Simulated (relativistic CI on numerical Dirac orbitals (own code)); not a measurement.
**No⁺: one ion under different settings**

Aim: see what numerical and physical settings do to the SCF, the total energy and the lowest levels of No⁺.

The numbers are computed with relativistic CI on numerical Dirac orbitals (own code) version 3 (Dirac-Coulomb-Breit CI, KLI orbitals optimised for each configuration, model QED (radiative potential, 1s self-energy scaled to tabulated hydrogen-like ionisation energies), numerical settings as typed), except any that are marked as measured or tabulated.

### Step 1. Starting point

```
ion            : No⁺ (No II)
nuclear charge : 102
electrons      : 101
isotope        : A = 259
```

### Step 2. The usual input

Settings, as recorded:

```ini
atom No  Z=102  charge=1  electrons=101
nucleus A=259  rms_radius_fm=5.8989
hamiltonian dirac-coulomb  breit=on  qed=on  c_scale=1
orbitals kli  potential=per-configuration
slater_scale 1
correlation none
mixing on
grid step=0.0125 r_max=161.8
scf mixing=0.4 start=green max_iterations=150 tolerance=2e-08 node_fill=0.05
configurations
  [Rn] 5f14 7s
  [Rn] 5f14 7p
  [Rn] 5f14 6d
  [Rn] 5f13 7s2
  [Rn] 5f14 7d
end
```

Launch:

```
$ python run_levels.py task.json out
```

task.json lists these runs, among others, and the program works through them in turn.

From the run's result record (rounded, not every field):

```text
{
  "status": "converged",
  "levels [i, E_cm, J2, conf, term, w_term, w_jj]": [
    [0, 0, 1, "5f14 7s", "2S", 1, 1],
    [1, 19227.004, 7, "5f13 7s2", "2F*", 1, 1],
    [2, 27245.201, 1, "5f14 7p", "2P*", 1, 1],
    [3, 28243.989, 3, "5f14 6d", "2D", 0.9982, 0.9982],
    [4, 29305.463, 5, "5f14 6d", "2D", 1, 1],
    [5, 34457.189, 3, "5f14 7p", "2P*", 1, 1],
    [6, 37662.993, 5, "5f13 7s2", "2F*", 1, 1],
    [7, 61152.412, 3, "5f14 7d", "2D", 0.9982, 0.9982],
    [8, 61712.769, 5, "5f14 7d", "2D", 1, 1]
  ],
  "total_energy [Ha]": -36645.646408,
  "n_levels_all": 9,
  "overlap": 2.292e-11,
  "scf_iterations": [15, 13, 15, 13, 17],
  "orbital_energies [Ha]": {"1s": -5487.45, "2s": -1067.34, "2p1/2": -1034.52, "2p3/2": -796.776, "3s": -278.068, "3p1/2": -262.651, "3p3/2": -206.44, "3d3/2": -182.316, "3d5/2": -171.692, "4s": -75.1203, "4p1/2": -67.8691, "4p3/2": -52.4568, "4d3/2": -41.0778, "4d5/2": -38.3708, "4f5/2": -23.3943, "4f7/2": -22.6344, "5s": -17.496, "5p1/2": -14.465, "5p3/2": -10.458, "5d3/2": -6.03918, "5d5/2": -5.45403, "6s": -2.6716, "6p1/2": -1.76131, "6p3/2": -1.14966, "5f5/2": -0.603875, "5f7/2": -0.519577, "7s": -0.437973},
  "configurations [conf, odd, states, E_av_Ha, breit_Ha, qed_Ha]": [
    ["5f14 7s", 0, 2, -36740.52075, 55.22, 39.65],
    ["5f14 7p", 1, 6, -36740.37375, 55.22, 39.65],
    ["5f14 6d", 0, 10, -36740.38769, 55.22, 39.65],
    ["5f13 7s2", 1, 14, -36740.40391, 55.23, 39.66],
    ["5f14 7d", 0, 10, -36740.23928, 55.22, 39.65]
  ],
  "scf_steps of the first configuration [iteration, E_Ha, residual, outer_eigenvalue_Ha]": [
    [1, -36693.5621, 2.72, -0.8428],
    [2, -36736.74557, 1.09, -0.5177],
    [3, -36739.6697, 0.513, -0.4698],
    [4, -36740.50049, 0.124, -0.4443],
    [5, -36740.51436, 0.0298, -0.4392],
    [6, -36740.51186, 0.0324, -0.4365],
    [7, -36740.52069, 0.000681, -0.4383],
    [8, -36740.52215, 0.00759, -0.4385],
    [9, -36740.52082, 0.000399, -0.438],
    [10, -36740.52076, 6.52e-05, -0.438],
    [11, -36740.52075, 8.94e-07, -0.438],
    [12, -36740.52075, 3.22e-06, -0.438],
    [13, -36740.52075, 1.3e-07, -0.438],
    [14, -36740.52075, 3.8e-08, -0.438],
    [15, -36740.52075, 2.29e-09, -0.438]
  ]
}
```

Wall time 1.2 s (1 thread, shared host).

### Step 3. Iteration limit 30

Settings: those of step 2 with these lines changed.

```diff
@@ -8,3 +8,3 @@
 grid step=0.0125 r_max=161.8
-scf mixing=0.4 start=green max_iterations=150 tolerance=2e-08 node_fill=0.05
+scf mixing=0.4 start=green max_iterations=30 tolerance=2e-08 node_fill=0.05
 configurations
```

Result record:

```text
{
  "status": "converged",
  "levels [i, E_cm, J2, conf, term, w_term]": [
    [0, 0, 1, "5f14 7s", "2S", 1],
    [1, 19227.004, 7, "5f13 7s2", "2F*", 1],
    [2, 27245.201, 1, "5f14 7p", "2P*", 1],
    [3, 28243.989, 3, "5f14 6d", "2D", 0.9982],
    [4, 29305.463, 5, "5f14 6d", "2D", 1],
    [5, 34457.189, 3, "5f14 7p", "2P*", 1],
    [6, 37662.993, 5, "5f13 7s2", "2F*", 1],
    [7, 61152.412, 3, "5f14 7d", "2D", 0.9982],
    "... 1 more rows left out ..."
  ],
  "total_energy [Ha]": -36645.646408,
  "n_levels_all": 9,
  "overlap": 2.292e-11,
  "scf_iterations": [15, 13, 15, 13, 17],
  "orbital_energies [Ha]": {"1s": -5487.45, "2s": -1067.34, "2p1/2": -1034.52, "2p3/2": -796.776, "3s": -278.068, "3p1/2": -262.651, "3p3/2": -206.44, "3d3/2": -182.316, "3d5/2": -171.692, "4s": -75.1203, "4p1/2": -67.8691, "4p3/2": -52.4568, "4d3/2": -41.0778, "4d5/2": -38.3708, "4f5/2": -23.3943, "4f7/2": -22.6344, "5s": -17.496, "5p1/2": -14.465, "5p3/2": -10.458, "5d3/2": -6.03918, "5d5/2": -5.45403, "6s": -2.6716, "6p1/2": -1.76131, "6p3/2": -1.14966, "5f5/2": -0.603875, "5f7/2": -0.519577, "7s": -0.437973},
  "configurations [conf, odd, states, E_av_Ha, breit_Ha, qed_Ha]": [
    ["5f14 7s", 0, 2, -36740.52075, 55.22, 39.65],
    ["5f14 7p", 1, 6, -36740.37375, 55.22, 39.65],
    ["5f14 6d", 0, 10, -36740.38769, 55.22, 39.65],
    ["5f13 7s2", 1, 14, -36740.40391, 55.23, 39.66],
    ["5f14 7d", 0, 10, -36740.23928, 55.22, 39.65]
  ],
  "scf_steps of the first configuration [iteration, E_Ha, residual, outer_eigenvalue_Ha]": [
    [1, -36693.5621, 2.72, -0.8428],
    [2, -36736.74557, 1.09, -0.5177],
    [3, -36739.6697, 0.513, -0.4698],
    [4, -36740.50049, 0.124, -0.4443],
    [5, -36740.51436, 0.0298, -0.4392],
    [6, -36740.51186, 0.0324, -0.4365],
    [7, -36740.52069, 0.000681, -0.4383],
    [8, -36740.52215, 0.00759, -0.4385],
    [9, -36740.52082, 0.000399, -0.438],
    [10, -36740.52076, 6.52e-05, -0.438],
    [11, -36740.52075, 8.94e-07, -0.438],
    [12, -36740.52075, 3.22e-06, -0.438],
    [13, -36740.52075, 1.3e-07, -0.438],
    [14, -36740.52075, 3.8e-08, -0.438],
    [15, -36740.52075, 2.29e-09, -0.438]
  ]
}
```

Wall time 1.2 s (1 thread, shared host).

### Step 4. Grid step 0.03, tolerance 1e-05

Settings: those of step 3 with these lines changed.

```diff
@@ -7,4 +7,4 @@
 mixing on
-grid step=0.0125 r_max=161.8
-scf mixing=0.4 start=green max_iterations=30 tolerance=2e-08 node_fill=0.05
+grid step=0.03 r_max=161.8
+scf mixing=0.4 start=green max_iterations=150 tolerance=1e-05 node_fill=0.05
 configurations
```

Result record:

```text
{
  "status": "converged",
  "levels [i, E_cm, J2, conf, term, w_term]": [
    [0, 0, 1, "5f14 7s", "2S", 1],
    [1, 19227.027, 7, "5f13 7s2", "2F*", 1],
    [2, 27245.073, 1, "5f14 7p", "2P*", 1],
    [3, 28243.948, 3, "5f14 6d", "2D", 0.9982],
    [4, 29305.399, 5, "5f14 6d", "2D", 1],
    [5, 34457.025, 3, "5f14 7p", "2P*", 1],
    [6, 37662.95, 5, "5f13 7s2", "2F*", 1],
    [7, 61152.519, 3, "5f14 7d", "2D", 0.9982],
    "... 1 more rows left out ..."
  ],
  "total_energy [Ha]": -36645.645747,
  "n_levels_all": 9,
  "overlap": 9.80239e-09,
  "scf_iterations": [11, 11, 11, 10, 12],
  "orbital_energies [Ha]": {"1s": -5487.45, "2s": -1067.34, "2p1/2": -1034.52, "2p3/2": -796.776, "3s": -278.068, "3p1/2": -262.651, "3p3/2": -206.44, "3d3/2": -182.316, "3d5/2": -171.692, "4s": -75.1203, "4p1/2": -67.8691, "4p3/2": -52.4568, "4d3/2": -41.0778, "4d5/2": -38.3708, "4f5/2": -23.3943, "4f7/2": -22.6344, "5s": -17.496, "5p1/2": -14.465, "5p3/2": -10.458, "5d3/2": -6.03918, "5d5/2": -5.45403, "6s": -2.6716, "6p1/2": -1.76131, "6p3/2": -1.14966, "5f5/2": -0.603875, "5f7/2": -0.519578, "7s": -0.437974},
  "configurations [conf, odd, states, E_av_Ha, breit_Ha, qed_Ha]": [
    ["5f14 7s", 0, 2, -36740.51976, 55.22, 39.65],
    ["5f14 7p", 1, 6, -36740.37277, 55.22, 39.65],
    ["5f14 6d", 0, 10, -36740.3867, 55.22, 39.65],
    ["5f13 7s2", 1, 14, -36740.40292, 55.23, 39.66],
    ["5f14 7d", 0, 10, -36740.23829, 55.22, 39.65]
  ],
  "scf_steps of the first configuration [iteration, E_Ha, residual, outer_eigenvalue_Ha]": [
    [1, -36693.56114, 2.72, -0.8428],
    [2, -36736.74458, 1.09, -0.5177],
    [3, -36739.66871, 0.513, -0.4698],
    [4, -36740.4995, 0.124, -0.4443],
    [5, -36740.51337, 0.0298, -0.4392],
    [6, -36740.51087, 0.0324, -0.4365],
    [7, -36740.5197, 0.000676, -0.4383],
    [8, -36740.52116, 0.00759, -0.4385],
    [9, -36740.51983, 0.000399, -0.438],
    [10, -36740.51977, 6.52e-05, -0.438],
    [11, -36740.51976, 8.93e-07, -0.438]
  ]
}
```

It took 0.42 s on 1 thread, shared host.

### Step 5. QED terms off, end of the grid 242.7

Settings, as recorded:

```ini
atom No  Z=102  charge=1  electrons=101
nucleus A=259  rms_radius_fm=5.8989
hamiltonian dirac-coulomb  breit=on  qed=off  c_scale=1
orbitals kli  potential=per-configuration
slater_scale 1
correlation none
mixing on
grid step=0.0125 r_max=242.7
scf mixing=0.4 start=green max_iterations=150 tolerance=2e-08 node_fill=0.05
configurations
  [Rn] 5f14 7s
  [Rn] 5f14 7p
  [Rn] 5f14 6d
  [Rn] 5f13 7s2
  [Rn] 5f14 7d
end
```

Result record:

```text
{
  "status": "converged",
  "levels [i, E_cm, J2, conf, term, w_term]": [
    [0, 0, 1, "5f14 7s", "2S", 1],
    [1, 18783.684, 7, "5f13 7s2", "2F*", 1],
    [2, 27394.458, 1, "5f14 7p", "2P*", 1],
    [3, 28431.183, 3, "5f14 6d", "2D", 0.9982],
    [4, 29484.429, 5, "5f14 6d", "2D", 1],
    [5, 34610.482, 3, "5f14 7p", "2P*", 1],
    [6, 37155.692, 5, "5f13 7s2", "2F*", 1],
    [7, 61324.107, 3, "5f14 7d", "2D", 0.9982],
    "... 1 more rows left out ..."
  ],
  "total_energy [Ha]": -36685.299709,
  "n_levels_all": 9,
  "overlap": 2.292e-11,
  "scf_iterations": [15, 13, 15, 13, 17],
  "orbital_energies [Ha]": {"1s": -5487.45, "2s": -1067.34, "2p1/2": -1034.52, "2p3/2": -796.776, "3s": -278.068, "3p1/2": -262.651, "3p3/2": -206.44, "3d3/2": -182.316, "3d5/2": -171.692, "4s": -75.1203, "4p1/2": -67.8691, "4p3/2": -52.4568, "4d3/2": -41.0778, "4d5/2": -38.3708, "4f5/2": -23.3943, "4f7/2": -22.6344, "5s": -17.496, "5p1/2": -14.465, "5p3/2": -10.458, "5d3/2": -6.03918, "5d5/2": -5.45403, "6s": -2.6716, "6p1/2": -1.76131, "6p3/2": -1.14966, "5f5/2": -0.603875, "5f7/2": -0.519577, "7s": -0.437973},
  "configurations [conf, odd, states, E_av_Ha, breit_Ha, qed_Ha]": [
    ["5f14 7s", 0, 2, -36740.52075, 55.22, 0],
    ["5f14 7p", 1, 6, -36740.37375, 55.22, 0],
    ["5f14 6d", 0, 10, -36740.38769, 55.22, 0],
    ["5f13 7s2", 1, 14, -36740.40391, 55.23, 0],
    ["5f14 7d", 0, 10, -36740.23928, 55.22, 0]
  ],
  "scf_steps of the first configuration [iteration, E_Ha, residual, outer_eigenvalue_Ha]": [
    [1, -36693.5621, 2.72, -0.8428],
    [2, -36736.74557, 1.09, -0.5177],
    [3, -36739.6697, 0.513, -0.4698],
    [4, -36740.50049, 0.124, -0.4443],
    [5, -36740.51436, 0.0298, -0.4392],
    [6, -36740.51186, 0.0324, -0.4365],
    [7, -36740.52069, 0.000681, -0.4383],
    [8, -36740.52215, 0.00759, -0.4385],
    [9, -36740.52082, 0.000399, -0.438],
    [10, -36740.52076, 6.52e-05, -0.438],
    [11, -36740.52075, 8.94e-07, -0.438],
    [12, -36740.52075, 3.22e-06, -0.438],
    [13, -36740.52075, 1.29e-07, -0.438],
    [14, -36740.52075, 3.8e-08, -0.438],
    [15, -36740.52075, 2.29e-09, -0.438]
  ]
}
```

Run time: 1.1 s. Hardware: 1 thread, shared host.

### Step 6. Nuclear radius 6.4888, start potential thomas-fermi

Settings, as recorded:

```ini
atom No  Z=102  charge=1  electrons=101
nucleus A=259  rms_radius_fm=6.4888
hamiltonian dirac-coulomb  breit=on  qed=on  c_scale=1
orbitals kli  potential=per-configuration
slater_scale 1
correlation none
mixing on
grid step=0.0125 r_max=161.8
scf mixing=0.4 start=thomas-fermi max_iterations=150 tolerance=2e-08 node_fill=0.05
configurations
  [Rn] 5f14 7s
  [Rn] 5f14 7p
  [Rn] 5f14 6d
  [Rn] 5f13 7s2
  [Rn] 5f14 7d
end
```

Result record:

```text
{
  "status": "converged",
  "levels [i, E_cm, J2, conf, term, w_term]": [
    [0, 0, 1, "5f14 7s", "2S", 1],
    [1, 19308.001, 7, "5f13 7s2", "2F*", 1],
    [2, 27212.748, 1, "5f14 7p", "2P*", 1],
    [3, 28205.502, 3, "5f14 6d", "2D", 0.9982],
    [4, 29268.609, 5, "5f14 6d", "2D", 1],
    [5, 34421.559, 3, "5f14 7p", "2P*", 1],
    [6, 37745.882, 5, "5f13 7s2", "2F*", 1],
    [7, 61116.463, 3, "5f14 7d", "2D", 0.9982],
    "... 1 more rows left out ..."
  ],
  "total_energy [Ha]": -36638.891717,
  "n_levels_all": 9,
  "overlap": 2.29252e-11,
  "scf_iterations": [15, 12, 12, 12, 15],
  "orbital_energies [Ha]": {"1s": -5484.86, "2s": -1066.85, "2p1/2": -1034.47, "2p3/2": -796.792, "3s": -277.95, "3p1/2": -262.637, "3p3/2": -206.445, "3d3/2": -182.32, "3d5/2": -171.696, "4s": -75.0874, "4p1/2": -67.8653, "4p3/2": -52.4583, "4d3/2": -41.0792, "4d5/2": -38.3721, "4f5/2": -23.3953, "4f7/2": -22.6354, "5s": -17.4869, "5p1/2": -14.464, "5p3/2": -10.4584, "5d3/2": -6.0395, "5d5/2": -5.45431, "6s": -2.66978, "6p1/2": -1.76115, "6p3/2": -1.14972, "5f5/2": -0.604001, "5f7/2": -0.519694, "7s": -0.437799},
  "configurations [conf, odd, states, E_av_Ha, breit_Ha, qed_Ha]": [
    ["5f14 7s", 0, 2, -36733.61164, 55.19, 39.53],
    ["5f14 7p", 1, 6, -36733.46481, 55.19, 39.53],
    ["5f14 6d", 0, 10, -36733.47876, 55.19, 39.53],
    ["5f13 7s2", 1, 14, -36733.49442, 55.19, 39.53],
    ["5f14 7d", 0, 10, -36733.33034, 55.19, 39.53]
  ],
  "scf_steps of the first configuration [iteration, E_Ha, residual, outer_eigenvalue_Ha]": [
    [1, -36729.45107, 1.08, -0.4163],
    [2, -36732.61551, 0.485, -0.4132],
    [3, -36733.18329, 0.37, -0.4598],
    [4, -36733.54169, 0.165, -0.463],
    [5, -36733.6069, 0.0246, -0.4595],
    [6, -36733.61155, 0.00995, -0.4504],
    [7, -36733.61143, 0.00399, -0.4445],
    [8, -36733.612, 0.00399, -0.4413],
    [9, -36733.61176, 0.00223, -0.4404],
    [10, -36733.61169, 0.00129, -0.4395],
    [11, -36733.61164, 3.81e-06, -0.4378],
    [12, -36733.61164, 1.99e-06, -0.4378],
    [13, -36733.61164, 1.37e-07, -0.4378],
    [14, -36733.61164, 8.37e-08, -0.4378],
    [15, -36733.61164, 1.85e-08, -0.4378]
  ]
}
```

Wall time 1 s (1 thread, shared host).

The changed nuclear radius is not that of the isotope named.

### Step 7. Potential mixing 1.8

Settings, as recorded:

```ini
atom No  Z=102  charge=1  electrons=101
nucleus A=259  rms_radius_fm=5.8989
hamiltonian dirac-coulomb  breit=on  qed=on  c_scale=1
orbitals kli  potential=per-configuration
slater_scale 1
correlation none
mixing on
grid step=0.0125 r_max=161.8
scf mixing=1.8 start=green max_iterations=68 tolerance=2e-08 node_fill=0.05
configurations
  [Rn] 5f14 7s
  [Rn] 5f14 7p
  [Rn] 5f14 6d
  [Rn] 5f13 7s2
  [Rn] 5f14 7d
end
```

Result record:

```text
{
  "status": "converged",
  "levels [i, E_cm, J2, conf, term, w_term]": [
    [0, 0, 1, "5f14 7s", "2S", 1],
    [1, 19227.004, 7, "5f13 7s2", "2F*", 1],
    [2, 27245.2, 1, "5f14 7p", "2P*", 1],
    [3, 28243.991, 3, "5f14 6d", "2D", 0.9982],
    [4, 29305.465, 5, "5f14 6d", "2D", 1],
    [5, 34457.188, 3, "5f14 7p", "2P*", 1],
    [6, 37662.992, 5, "5f13 7s2", "2F*", 1],
    [7, 61152.409, 3, "5f14 7d", "2D", 0.9982],
    "... 1 more rows left out ..."
  ],
  "total_energy [Ha]": -36645.646408,
  "n_levels_all": 9,
  "overlap": 2.29197e-11,
  "scf_iterations": [23, 24, 22, 20, 30],
  "orbital_energies [Ha]": {"1s": -5487.45, "2s": -1067.34, "2p1/2": -1034.52, "2p3/2": -796.776, "3s": -278.068, "3p1/2": -262.651, "3p3/2": -206.44, "3d3/2": -182.316, "3d5/2": -171.692, "4s": -75.1203, "4p1/2": -67.8691, "4p3/2": -52.4568, "4d3/2": -41.0778, "4d5/2": -38.3708, "4f5/2": -23.3943, "4f7/2": -22.6344, "5s": -17.496, "5p1/2": -14.465, "5p3/2": -10.458, "5d3/2": -6.03918, "5d5/2": -5.45403, "6s": -2.6716, "6p1/2": -1.76131, "6p3/2": -1.14966, "5f5/2": -0.603875, "5f7/2": -0.519577, "7s": -0.437973},
  "configurations [conf, odd, states, E_av_Ha, breit_Ha, qed_Ha]": [
    ["5f14 7s", 0, 2, -36740.52075, 55.22, 39.65],
    ["5f14 7p", 1, 6, -36740.37375, 55.22, 39.65],
    ["5f14 6d", 0, 10, -36740.38769, 55.22, 39.65],
    ["5f13 7s2", 1, 14, -36740.40391, 55.23, 39.66],
    ["5f14 7d", 0, 10, -36740.23928, 55.22, 39.65]
  ],
  "scf_steps of the first configuration [iteration, E_Ha, residual, outer_eigenvalue_Ha]": [
    [1, -36693.5621, 2.72, -0.8428],
    [2, -36025.27578, 38.8, -0.1761],
    [3, -36688.0931, 2.82, -1.972],
    [4, -36736.72494, 1.27, -0.953],
    [5, -36740.22576, 0.627, -0.9528],
    [6, -36740.3535, 0.51, -0.8425],
    [7, -36740.46044, 0.32, -0.7226],
    [8, -36740.45692, 0.334, -0.7187],
    [9, -36740.51565, 0.0291, -0.4799],
    [10, -36740.51607, 0.0532, -0.4956],
    ["...", "...", "...", "..."],
    [14, -36740.52104, 0.00304, -0.4386],
    [15, -36740.52058, 0.00121, -0.4378],
    [16, -36740.52085, 0.00083, -0.4381],
    [17, -36740.52075, 1.29e-05, -0.438],
    [18, -36740.52075, 2.19e-06, -0.438],
    [19, -36740.52075, 2.01e-06, -0.438],
    [20, -36740.52075, 5.53e-07, -0.438],
    [21, -36740.52075, 5.81e-08, -0.438],
    [22, -36740.52075, 2.67e-08, -0.438],
    [23, -36740.52075, 5.07e-09, -0.438]
  ]
}
```

Wall time 1.5 s (1 thread, shared host).

The value lies outside the usual range, yet the result is unchanged in this case.

### Step 8. The runs side by side

| setting | total energy less usual (Ha) | largest shift of a level among the lowest eight of both runs, same label and place (cm⁻¹) | SCF iterations | time | lowest level | kind of change |
| --- | --- | --- | --- | --- | --- | --- |
| usual | 0 | 0 | 73 | 1.2 s | 7s 2S1/2 | - |
| iteration limit 30 | 0 | 0 | 73 | 1.2 s | 7s 2S1/2 | numerical |
| grid step 0.03, tolerance 1e-05 | 0.000661 | 0.165 | 55 | 0.42 s | 7s 2S1/2 | numerical |
| QED terms off, end of the grid 242.7 | -39.7 | 507 | 73 | 1.1 s | 7s 2S1/2 | model term |
| nuclear radius 6.4888, start potential thomas-fermi | 6.75 | 82.9 | 66 | 1 s | 7s 2S1/2 | unphysical constant |
| potential mixing 1.8 | 0 | 0 | 119 | 1.5 s | 7s 2S1/2 | extreme, harmless here |

### Step 9. Outcome

| quantity | value |
| --- | --- |
| lowest level, usual settings | 7s 2S1/2 |
| total energy | -36645.6464 Ha |
| first excitation | 19227.0 cm⁻¹ |

**Reading.** Among the runs whose levels can be followed, they move most under «QED terms off, end of the grid 242.7» (model term), by up to 507 cm⁻¹. No visible change in the result comes from «iteration limit 30» or «potential mixing 1.8». «Potential mixing 1.8» costs 119 SCF iterations against 73. Only the listed configurations are in the model. In a near-neutral ion this small CI can misplace whole configurations by 10,000 cm⁻¹ or more, above all where the count of f electrons changes.
